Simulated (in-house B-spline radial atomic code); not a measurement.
# Cn⁹⁺: ionisation energy by several methods

One table from this session's results is given with a row withheld; the runs are named, their logs left out.

Program: in-house B-spline radial atomic code version 1. Level of theory: scalar-relativistic (X2C), several functionals, spin-polarised; spherical all-electron atom at the radial basis limit. These are calculated values, not measurements, unless marked.

### What is computed

* element: copernicium (Z = 112)
* charge: +9
* electrons: 103
* configuration: [Rn] 5f14 6d3
* nucleus: Fermi, rms radius 6.072 fm

The outer shells:

[Rn] 5f14 6d3
```
[Rn] core
5f [↑↓][↑↓][↑↓][↑↓][↑↓][↑↓][↑↓]
6d [↑ ][↑ ][↑ ][  ][  ]
```

Where spins are not typed, each open shell is filled with up spins first.

The configuration is taken from the isoelectronic series, and need not be the lowest at this charge.

Set-up of the first run:

Settings of the run:

```ini
Z = 112
electrons = 103.0
configuration = [Rn] 5f14 6d3
hamiltonian = x2c
method = pw91,pw91
spin_polarised = True
nucleus = fermi
rms_radius = 6.071585889341805
mass_number = 285
atomic_mass = 285.177227
speed_of_light = 137.035999084
```

Steps of the session up to this table: PW91, a GGA; SCAN, a meta-GGA; BLYP, a GGA; Hartree-Fock.

One of the session's tables, all rows but one given; the rest of the session is left out.

```
      method  ΔSCF (eV)
        PW91     134.89
        BLYP          ?
        SCAN     135.29
Hartree-Fock     133.76
```

Estimate the missing values for BLYP.

As computed: ΔSCF (eV): 134.59. In the column «ΔSCF (eV)» it lies between Hartree-Fock (133.76) and PW91 (134.89).

To keep in mind: Relativistic terms that a run leaves out are large in so heavy an atom.

Run times: 4 timed runs behind this took 0.25 to 0.39 s of wall time each, on one thread (processor not recorded).
